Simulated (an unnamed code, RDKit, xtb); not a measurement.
# Isomers of C3H8FNSi, a sample narrowed down

A sample of isomers of C3H8FNSi is drawn. Aim: find which of them has the lowest free energy at 298.15 K, then its properties. The sample is small against all isomers, and the most stable one of this formula need not be in it.

The funnel: GFN2-xTB relaxations, single points with a density functional, relaxations at B3LYP-D3(BJ)/def2-SVP, harmonic vibrations (at GFN2-xTB), and a last energy at a higher level. All values are calculated.

### Step 1. Drawing up candidates

Isomers were taken from a list of plausible structures; this is a sample, not all of them. That gives 14 candidates.

| label | SMILES | spin |
| --- | --- | --- |
| c015 | C=C[Si@H](N)CF | singlet |
| c051 | F[SiH2][C@@H]1CCN1 | singlet |
| c251 | CN[SiH2]/C=C\F | singlet |
| c307 | C/C=C/[Si@H](N)F | singlet |
| c320 | F[C@@H]1CN[SiH2]C1 | singlet |
| c399 | C=C[Si@H](F)NC | singlet |
| c429 | F[C@@H]1CCN[SiH2]1 | singlet |
| c519 | N[Si@@H]1CC[C@@H]1F | singlet |
| c548 | N[Si@H]1C[C@H](F)C1 | singlet |
| c612 | C/C=N/C[SiH2]F | singlet |
| c681 | C=CC[Si@H](N)F | singlet |
| c813 | FCC/C=N\[SiH3] | singlet |
| c834 | F[SiH2]NC1CC1 | singlet |
| c891 | F/C=C/CN[SiH3] | singlet |

Candidates are built by distance geometry, with a force field where one applies, in up to four conformers (letters a to d).

### Step 2. First filter: tight binding

All 44 starts are relaxed the same way. One of them, c519a (taken from a list of plausible isomers, embedded by distance geometry and MMFF94), in full:

The input, start.xyz:

```xyz
14
c519a
C      1.466301    -0.671730     0.376065
C      0.820826    -1.262118    -0.898374
C     -0.424052    -1.894517    -0.206721
F     -1.605364    -1.806752    -0.892624
N     -1.087676     0.901594     0.893465
Si    -0.279881    -0.532925     1.154792
H     -2.017976     0.812490     1.154516
H     -1.091423     1.151237    -0.126214
H     -0.380470    -1.024958     2.565432
H      1.966905     0.238568     0.262621
H      2.110555    -1.393767     0.914709
H      1.465956    -1.925726    -1.459847
H      0.535890    -0.434615    -1.600827
H     -0.225416    -2.864202     0.155830
```

Launch:

```bash
$ xtb start.xyz --gfn 2 --opt
```

The log of the run (excerpt; [...] marks lines left out):

```text
* xtb version 6.7.1
[...]
          :  # basis functions                  38          :
[...]
          :  # electrons                        36          :
[...]
          :  Hamiltonian                  GFN2-xTB          :
[...]
          :  net charge                          0          :
          :  unpaired electrons                  0          :
[...]
   *** convergence criteria satisfied after 13 iterations ***
[...]
   *** GEOMETRY OPTIMIZATION CONVERGED AFTER 20 ITERATIONS ***
[...]
   *** convergence criteria satisfied after 3 iterations ***
[...]
         ::                     SUMMARY                     ::
         :::::::::::::::::::::::::::::::::::::::::::::::::::::
         :: total energy             -19.870482931074 Eh    ::
         :: gradient norm              0.000358365504 Eh/a0 ::
         :: HOMO-LUMO gap              5.092810537981 eV    ::
         ::.................................................::
         :: SCC energy               -20.071716882260 Eh    ::
         :: -> isotropic ES            0.042546543733 Eh    ::
         :: -> anisotropic ES          0.002394862619 Eh    ::
         :: -> anisotropic XC          0.002984667245 Eh    ::
         :: -> dispersion             -0.008492672859 Eh    ::
         :: repulsion energy           0.201233951187 Eh    ::
         :: add. restraining           0.000000000000 Eh    ::
         :: total charge              -0.000000000000 e     ::
         :::::::::::::::::::::::::::::::::::::::::::::::::::::
[...]
        18        2.0000           -0.3726880             -10.1414 (HOMO)
        19                         -0.1855307              -5.0485 (LUMO)
[...]
     #   Z          covCN         q      C6AA      α(0)
     1   6 C        3.722    -0.169    23.903     6.982
     2   6 C        4.068    -0.070    21.745     6.624
     3   6 C        3.573     0.024    20.948     6.656
     4   9 F        0.784    -0.288    12.191     4.124
     5   7 N        2.541    -0.390    30.125     8.151
     6  14 Si       3.753     0.498    97.013    18.851
     7   1 H        0.861     0.164     1.311     1.794
     8   1 H        0.861     0.180     1.215     1.727
     9   1 H        0.920    -0.071     4.639     3.368
    10   1 H        0.925     0.029     2.599     2.521
    11   1 H        0.925     0.018     2.759     2.598
    12   1 H        0.925     0.021     2.722     2.580
    13   1 H        0.925     0.039     2.463     2.454
    14   1 H        0.924     0.015     2.809     2.621
[...]
     #   Z sym  total        # sym  WBO       # sym  WBO       # sym  WBO
 ---------------------------------------------------------------------------
     1   6 C    3.980 --     2 C    1.023    11 H    0.989    10 H    0.984
                             6 Si   0.868
     2   6 C    3.995 --     1 C    1.023     3 C    1.017    12 H    0.984
                            13 H    0.983
     3   6 C    3.842 --     2 C    1.017    14 H    0.982     4 F    0.922
                             6 Si   0.799
     4   9 F    0.978 --     3 C    0.922
     5   7 N    3.226 --     6 Si   1.185     7 H    0.961     8 H    0.952
     6  14 Si   3.739 --     5 N    1.185     1 C    0.868     9 H    0.868
                             3 C    0.799
     7   1 H    0.973 --     5 N    0.961
     8   1 H    0.968 --     5 N    0.952
     9   1 H    0.995 --     6 Si   0.868
[...]
molecular dipole:
                 x           y           z       tot (Debye)
 q only:        0.086       0.620       1.022
   full:        0.198       0.341       0.597       1.817
molecular quadrupole (traceless):
[...]
          | TOTAL ENERGY              -19.870482931074 Eh   |
          | GRADIENT NORM               0.000358365504 Eh/α |
          | HOMO-LUMO GAP               5.092810537981 eV   |
           -------------------------------------------------
[...]
```

### Step 3. The minima found

44 of the 44 relaxations converged; 1 ended on a minimum already found. 43 distinct structures remain, the lowest 22 here:

| label | start | SMILES after | spin | energy (kcal/mol) |
| --- | --- | --- | --- | --- |
| c834d | drawn | F[SiH2]NC1CC1 | singlet | 0.0 |
| c834b | drawn | F[SiH2]NC1CC1 | singlet | 0.8 |
| c834c | drawn | F[SiH2]NC1CC1 | singlet | 1.7 |
| c834a | drawn | F[SiH2]NC1CC1 | singlet | 2.3 |
| c307d | drawn | C/C=C/[Si@H](N)F | singlet | 13.9 |
| c307a | drawn | C/C=C/[Si@H](N)F | singlet | 14.3 |
| c307b | drawn | C/C=C/[Si@H](N)F | singlet | 14.6 |
| c681c | drawn | C=CC[Si@H](N)F | singlet | 15.1 |
| c307c | drawn | C/C=C/[Si@H](N)F | singlet | 15.2 |
| c681a | drawn | C=CC[Si@H](N)F | singlet | 15.9 |
| c681b | drawn | C=CC[Si@H](N)F | singlet | 16.2 |
| c681d | drawn | C=CC[Si@H](N)F | singlet | 16.4 |
| c612a | drawn | C/C=N/C[SiH2]F | singlet | 17.2 |
| c612b | drawn | C/C=N/C[SiH2]F | singlet | 17.3 |
| c399d | drawn | C=C[Si@H](F)NC | singlet | 19.8 |
| c399c | drawn | C=C[Si@H](F)NC | singlet | 20.5 |
| c399a | drawn | C=C[Si@H](F)NC | singlet | 20.7 |
| c399b | drawn | C=C[Si@H](F)NC | singlet | 21.2 |
| c051a | drawn | F[SiH2][C@@H]1CCN1 | singlet | 22.6 |
| c051b | drawn | F[SiH2][C@@H]1CCN1 | singlet | 23.0 |
| c051c | drawn | F[SiH2][C@@H]1CCN1 | singlet | 23.3 |
| c320a | drawn | F[C@@H]1CN[SiH2]C1 | singlet | 27.5 |

### Step 4. Single points on the low minima

A choice of the minima (the low ones first, few conformers of a pattern, up to a cap) and the lowest that fell apart get a single point at r2SCAN-D4/def2-SVP on the tight-binding geometry, and one at HF/STO-3G for comparison. The lowest singlets are also tried as triplets at the same geometry (label ending in t). Within 30 kcal/mol but not screened, among others: c834c, c834a, c307b, c307c, c681b, c681d, c399a, c399b, c051c. The first, c834d:

The input, input.yaml:

```yaml
basis:
  gaussian:
    orbitals: def2-SVP
crystal:
  periodic: [false, false, false]
  atoms:
    - symbol: C
      position_ang: [-0.729809, -0.745899, -0.104920]
    - symbol: C
      position_ang: [0.617560, -0.219963, -0.512662]
    - symbol: C
      position_ang: [-0.113322, -1.201069, -1.389898]
    - symbol: F
      position_ang: [-3.967271, 1.428866, 0.635657]
    - symbol: "N"
      position_ang: [-1.882155, 0.086790, -0.118800]
    - symbol: Si
      position_ang: [-2.749283, 0.588020, 1.266742]
    - symbol: H
      position_ang: [-2.090412, 1.525918, 2.171603]
    - symbol: H
      position_ang: [-3.311336, -0.576121, 1.933982]
    - symbol: H
      position_ang: [-1.927562, 0.665280, -0.945459]
    - symbol: H
      position_ang: [-0.760951, -1.446371, 0.719660]
    - symbol: H
      position_ang: [1.491019, -0.558311, 0.022521]
    - symbol: H
      position_ang: [0.680800, 0.804210, -0.848033]
    - symbol: H
      position_ang: [-0.536824, -0.832168, -2.312106]
    - symbol: H
      position_ang: [0.260385, -2.210651, -1.458166]
hamiltonian:
  xc: r2scan
  dispersion: d4
scf:
  lower_state_search: "off"
```

Launch:

```bash
$ dft run input.yaml --threads 2 --pin off --max-ram 4350MiB --events-out events.jsonl --progress --plain --runs-dir runs
```

The log of the run (excerpt; [...] marks lines left out):

```text
Warning: RAYON_NUM_THREADS=2 ignored (pool sized by the plan → 2); use --threads N
Functional definition: r2SCAN
  name "r2SCAN"
[...]
1454 factors; their error is unknown
[...]
mean field -15314.08402949 eV, -562.7822078247 hartree, gradient 7.7e-6 eV, S^2 0.000000; 0 other end points of the search recorded, 0 dependent functions left out
reference -15314.08404078 eV, -562.7822082396 hartree; 28, 28 occupied and 100, 100 virtual orbitals, 1454 factors
Total energy: -15314.15823201 eV, -562.7849347170 hartree
Checks for a lower state left out: stability, starts, cluster_reference, orbital_swaps, neighbouring_geometries, increment
```

Wall time 2.1 s (2 threads of Intel Xeon at 2.70GHz, shared host).

Relative energies in kcal/mol, each column from its lowest structure that stays in one piece:

| label | SMILES | spin | GFN2-xTB | HF/STO-3G | r2SCAN-D4/def2-SVP |
| --- | --- | --- | --- | --- | --- |
| c307a | C/C=C/[Si@H](N)F | singlet | 14.3 | 16.0 | 0.0 |
| c681a | C=CC[Si@H](N)F | singlet | 15.9 | 19.5 | 2.4 |
| c307d | C/C=C/[Si@H](N)F | singlet | 13.9 | 18.4 | 2.8 |
| c681c | C=CC[Si@H](N)F | singlet | 15.1 | 21.7 | 5.7 |
| c399d | C=C[Si@H](F)NC | singlet | 19.8 | 25.4 | 15.9 |
| c399c | C=C[Si@H](F)NC | singlet | 20.5 | 25.2 | 17.2 |
| c834b | F[SiH2]NC1CC1 | singlet | 0.8 | 27.2 | 24.4 |
| c834d | F[SiH2]NC1CC1 | singlet | 0.0 | 28.0 | 27.3 |
| c612a | C/C=N/C[SiH2]F | singlet | 17.2 | 28.6 | 30.6 |
| c612b | C/C=N/C[SiH2]F | singlet | 17.3 | 28.9 | 30.6 |
| c320a | F[C@@H]1CN[SiH2]C1 | singlet | 27.5 | 0.0 | 39.2 |
| c051b | F[SiH2][C@@H]1CCN1 | singlet | 23.0 | 22.2 | 45.1 |
| c051a | F[SiH2][C@@H]1CCN1 | singlet | 22.6 | 24.4 | 46.1 |
| c429a | F[C@@H]1CCN[SiH2]1 | singlet | 29.5 | 3.5 | 46.9 |
| c429b | F[C@@H]1CCN[SiH2]1 | singlet | 29.9 | 3.2 | 48.2 |
| c307at | C/C=C/[Si@H](N)F | triplet | – | – | 95.1 |
| c681at | C=CC[Si@H](N)F | triplet | – | – | 97.9 |

Measured from c307a, GFN2-xTB misplaces c834d by 42 kcal/mol against r2SCAN-D4/def2-SVP, so minima dropped on its energies alone could hide the lowest isomer.

### Step 5. Relaxing the best candidates

3 candidates are relaxed at B3LYP-D3(BJ)/def2-SVP (chosen among the lowest in one piece, one conformer a pattern). The first, c307a:

The input, input.yaml:

```yaml
crystal:
  periodic: [false, false, false]
  atoms:
    - symbol: C
      position_ang: [-1.116155, 3.035911, -1.499924]
    - symbol: C
      position_ang: [-0.226594, 2.150251, -0.694653]
    - symbol: C
      position_ang: [-0.558075, 0.949534, -0.235360]
    - symbol: F
      position_ang: [1.958651, 0.661500, 1.001218]
    - symbol: N
      position_ang: [-0.214248, -0.554119, 2.231049]
    - symbol: Si
      position_ang: [0.573206, -0.156990, 0.760686]
    - symbol: H
      position_ang: [-2.074188, 2.558550, -1.694813]
    - symbol: H
      position_ang: [-1.288880, 3.974342, -0.971676]
    - symbol: H
      position_ang: [-0.641110, 3.279200, -2.450780]
    - symbol: H
      position_ang: [0.756372, 2.553351, -0.485589]
    - symbol: H
      position_ang: [-1.547170, 0.570570, -0.464287]
    - symbol: H
      position_ang: [1.017246, -1.389377, 0.129494]
    - symbol: H
      position_ang: [-0.813687, 0.112643, 2.687628]
    - symbol: H
      position_ang: [0.246851, -1.136600, 2.909677]
basis:
  gaussian: {orbitals: def2-SVP}
hamiltonian: {xc: {name: B3LYP}, dispersion: d3bj}
scf: {lower_state_search: off}
relax: {f_tol: 0.006}
```

Launch:

```bash
$ dft run input.yaml --threads 2 --pin off --max-ram 4350MiB --events-out events.jsonl --progress --plain --runs-dir runs
```

The log of the run:

```text
Warning: RAYON_NUM_THREADS=2 ignored (pool sized by the plan → 2); use --threads N
The last accepted step is kept in runs//last_step.txt (removed where the run ends without a failure and the disk answers)
Functional definition: B3LYP
  name "B3LYP"
  parameter a0 = 0.2
  parameter ax = 0.72
  parameter ac = 0.81
  exchange = (1 - a0 - ax)*slater_x + ax*b88_x + a0*exact_x
  correlation = (1 - ac)*vwn_rpa_c + ac*lyp_c
these checks for a lower state are left out or cut short: stability, starts, cluster_reference, orbital_swaps, neighbouring_geometries, increment
1404 factors; integrals over basis functions are off by at most 3.7e-4 eV
mean field evaluation 1: about -15307.9390 eV, gradient 7.6e1 eV
mean field evaluation 2: about -15298.7538 eV, gradient 9.8e1 eV
mean field evaluation 4: about -15320.5721 eV, gradient 4.7e0 eV
mean field evaluation 8: about -15320.6436 eV, gradient 8.3e-2 eV
mean field evaluation 16: about -15320.6436 eV, gradient 4.2e-6 eV
mean field -15320.64359241 eV, -563.0232673157 hartree, gradient 4.4e-6 eV, S^2 0.000000; 0 other end points of the search recorded, 0 dependent functions left out
the calculation of the forces begins
reference -15320.64387355 eV, -563.0232776475 hartree; 28, 28 occupied and 100, 100 virtual orbitals, 1404 factors
relax step   1: F+E_penalty+E_count = -15321.15415921 eV  Δ(F+E_penalty+E_count) = +0.000e0 eV  max|allowed force component| = 1.016e0 eV/Å  Δτ_max = 0.0000 Å  (15 SCF iters, accepted)
these checks for a lower state are left out or cut short: stability, starts, cluster_reference, orbital_swaps, neighbouring_geometries, increment
1404 factors; integrals over basis functions are off by at most 3.9e-4 eV
mean field -15320.70378942 eV, -563.0254795152 hartree, gradient 2.7e-6 eV, S^2 0.000000; 0 other end points of the search recorded, 0 dependent functions left out
the calculation of the forces begins
reference -15320.70407161 eV, -563.0254898854 hartree; 28, 28 occupied and 100, 100 virtual orbitals, 1404 factors
relax step   2: F+E_penalty+E_count = -15321.21319882 eV  Δ(F+E_penalty+E_count) = -5.904e-2 eV  max|allowed force component| = 3.256e-1 eV/Å  Δτ_max = 0.0530 Å  (20 SCF iters, accepted)
these checks for a lower state are left out or cut short: stability, starts, cluster_reference, orbital_swaps, neighbouring_geometries, increment
1404 factors; integrals over basis functions are off by at most 4.0e-4 eV
mean field evaluation 32: about -15320.7141 eV, gradient 2.7e-6 eV
mean field -15320.71414742 eV, -563.0258601647 hartree, gradient 2.7e-6 eV, S^2 0.000000; 0 other end points of the search recorded, 0 dependent functions left out
the calculation of the forces begins
reference -15320.71442982 eV, -563.0258705428 hartree; 28, 28 occupied and 100, 100 virtual orbitals, 1404 factors
relax step   3: F+E_penalty+E_count = -15321.22336365 eV  Δ(F+E_penalty+E_count) = -1.016e-2 eV  max|allowed force component| = 9.070e-2 eV/Å  Δτ_max = 0.0537 Å  (19 SCF iters, accepted)
[... 5 lines left out ...]
relax step   4: F+E_penalty+E_count = -15321.22394129 eV  Δ(F+E_penalty+E_count) = -5.776e-4 eV  max|allowed force component| = 1.018e-1 eV/Å  Δτ_max = 0.0348 Å  (20 SCF iters, accepted)
[... 5 lines left out ...]
relax step   5: F+E_penalty+E_count = -15321.22628938 eV  Δ(F+E_penalty+E_count) = -2.348e-3 eV  max|allowed force component| = 5.104e-2 eV/Å  Δτ_max = 0.0177 Å  (20 SCF iters, accepted)
[... 5 lines left out ...]
relax step   6: F+E_penalty+E_count = -15321.22653844 eV  Δ(F+E_penalty+E_count) = -2.491e-4 eV  max|allowed force component| = 3.912e-2 eV/Å  Δτ_max = 0.0125 Å  (14 SCF iters, accepted)
[... 5 lines left out ...]
relax step   7: F+E_penalty+E_count = -15321.22683660 eV  Δ(F+E_penalty+E_count) = -2.982e-4 eV  max|allowed force component| = 1.281e-2 eV/Å  Δτ_max = 0.0100 Å  (14 SCF iters, accepted)
these checks for a lower state are left out or cut short: stability, starts, cluster_reference, orbital_swaps, neighbouring_geometries, increment
1404 factors; integrals over basis functions are off by at most 4.1e-4 eV
mean field evaluation 64: about -15320.7176 eV, gradient 1.2e-6 eV
mean field -15320.71763844 eV, -563.0259884572 hartree, gradient 1.2e-6 eV, S^2 0.000000; 0 other end points of the search recorded, 0 dependent functions left out
the calculation of the forces begins
reference -15320.71792040 eV, -563.0259988191 hartree; 28, 28 occupied and 100, 100 virtual orbitals, 1404 factors
relax step   8: F+E_penalty+E_count = -15321.22690179 eV  Δ(F+E_penalty+E_count) = -6.519e-5 eV  max|allowed force component| = 3.998e-3 eV/Å  Δτ_max = 0.0083 Å  (14 SCF iters, accepted)
Total energy: -15321.22718375 eV, -563.0447139019 hartree
Atom 0 at    -1.104224     3.040723    -1.514956 Å, force     0.000507    -0.000144    -0.001357 eV/Å
Atom 1 at    -0.240140     2.133157    -0.694814 Å, force    -0.000191    -0.002541    -0.001493 eV/Å
Atom 2 at    -0.583488     0.917101    -0.236368 Å, force    -0.000896     0.003770    -0.000124 eV/Å
Atom 3 at     1.916738     0.790534     0.978847 Å, force    -0.000773    -0.000478    -0.001276 eV/Å
Atom 4 at    -0.195554    -0.556470     2.255688 Å, force     0.002538     0.001148    -0.003612 eV/Å
Atom 5 at     0.564644    -0.122974     0.780548 Å, force     0.000230     0.003998     0.003752 eV/Å
Atom 6 at    -2.090664     2.597501    -1.718889 Å, force    -0.000566     0.000817     0.001188 eV/Å
Atom 7 at    -1.253828     4.007840    -1.003497 Å, force    -0.000385     0.000304    -0.000156 eV/Å
Atom 8 at    -0.620110     3.274955    -2.479403 Å, force    -0.000007    -0.000598     0.001197 eV/Å
Atom 9 at     0.761612     2.515095    -0.456362 Å, force    -0.000076     0.000299    -0.000224 eV/Å
Atom 10 at    -1.585453     0.533658    -0.475327 Å, force     0.001753    -0.001332     0.000840 eV/Å
Atom 11 at     1.029200    -1.379632     0.140456 Å, force     0.000929    -0.002560    -0.000971 eV/Å
Atom 12 at    -0.721615     0.130395     2.787309 Å, force    -0.000493    -0.000810     0.000544 eV/Å
Atom 13 at     0.195101    -1.273117     2.859437 Å, force    -0.002569    -0.001873     0.001693 eV/Å
Dipole moment:    -0.337186     0.068001     0.120416 e Å
Checks for a lower state left out: stability, starts, cluster_reference, orbital_swaps, neighbouring_geometries, increment
```

It took 35 s on 2 threads of Intel Xeon at 2.70GHz, shared host.

Energy change by step (eV): 0.0000, -0.0590, -0.0692, -0.0698, -0.0721, -0.0724, -0.0727, -0.0727.

After the run. Bond lengths: C1–C2 1.498 Å, C2–C3 1.344 Å, C3–Si6 1.853 Å, F4–Si6 1.644 Å, N5–Si6 1.715 Å, C1–H7 1.100 Å, C1–H8 1.104 Å, C1–H9 1.104 Å, C2–H10 1.098 Å, C3–H11 1.099 Å, Si6–H12 1.485 Å, N5–H13 1.015 Å, N5–H14 1.015 Å. Some angles: C1–C2–C3 126.0°, C2–C3–Si6 122.5°, C3–Si6–F4 105.3°, C3–Si6–N5 109.8°, F4–Si6–N5 113.7°, C1–C2–H10 115.7°, C3–C2–H10 118.3°, C2–C1–H7 112.0°, C2–C1–H8 110.8°, C2–C1–H9 110.7°.

### Step 6. After refinement

| label | spin | r2SCAN-D4/def2-SVP (kcal/mol) | B3LYP-D3(BJ)/def2-SVP, relaxed (kcal/mol) | time |
| --- | --- | --- | --- | --- |
| c307a | singlet | 0.0 | 0.0 | 35 s |
| c681a | singlet | 2.4 | 1.8 | 47 s |
| c399d | singlet | 15.9 | 14.0 | 84 s |

c307a: Bond lengths: C1–C2 1.498 Å, C2–C3 1.344 Å, C3–Si6 1.853 Å, F4–Si6 1.644 Å, N5–Si6 1.715 Å, C1–H7 1.100 Å, C1–H8 1.104 Å, C1–H9 1.104 Å, C2–H10 1.098 Å, C3–H11 1.099 Å, Si6–H12 1.485 Å, N5–H13 1.015 Å, N5–H14 1.015 Å. Some angles: C1–C2–C3 126.0°, C2–C3–Si6 122.5°, C3–Si6–F4 105.3°, C3–Si6–N5 109.8°, F4–Si6–N5 113.7°, C1–C2–H10 115.7°, C3–C2–H10 118.3°, C2–C1–H7 112.0°, C2–C1–H8 110.8°, C2–C1–H9 110.7°.

c681a: Bond lengths: C1–C2 1.339 Å, C2–C3 1.500 Å, C3–Si6 1.882 Å, F4–Si6 1.641 Å, N5–Si6 1.710 Å, C1–H7 1.095 Å, C1–H8 1.093 Å, C2–H9 1.097 Å, C3–H10 1.104 Å, C3–H11 1.103 Å, Si6–H12 1.484 Å, N5–H13 1.016 Å, N5–H14 1.014 Å. Some angles: C1–C2–C3 125.5°, C2–C3–Si6 110.5°, C3–Si6–F4 106.2°, C3–Si6–N5 108.0°, F4–Si6–N5 113.5°, C1–C2–H9 118.7°, C3–C2–H9 115.7°, C2–C1–H7 121.5°, C2–C1–H8 121.4°, C2–C3–H10 111.0°.

c399d: Bond lengths: C1–C2 1.341 Å, C3–N5 1.452 Å, C2–Si6 1.862 Å, F4–Si6 1.634 Å, N5–Si6 1.723 Å, C1–H7 1.096 Å, C1–H8 1.096 Å, C2–H9 1.098 Å, Si6–H10 1.492 Å, N5–H11 1.016 Å, C3–H12 1.108 Å, C3–H13 1.104 Å, C3–H14 1.101 Å. Some angles: C1–C2–Si6 122.0°, C3–N5–Si6 125.9°, C2–Si6–F4 111.2°, C2–Si6–N5 110.0°, F4–Si6–N5 104.4°, C1–C2–H9 118.5°, Si6–C2–H9 119.5°, C2–C1–H7 121.0°, C2–C1–H8 122.5°, C3–N5–H11 114.0°.

(Continued in part 2 of 2.)
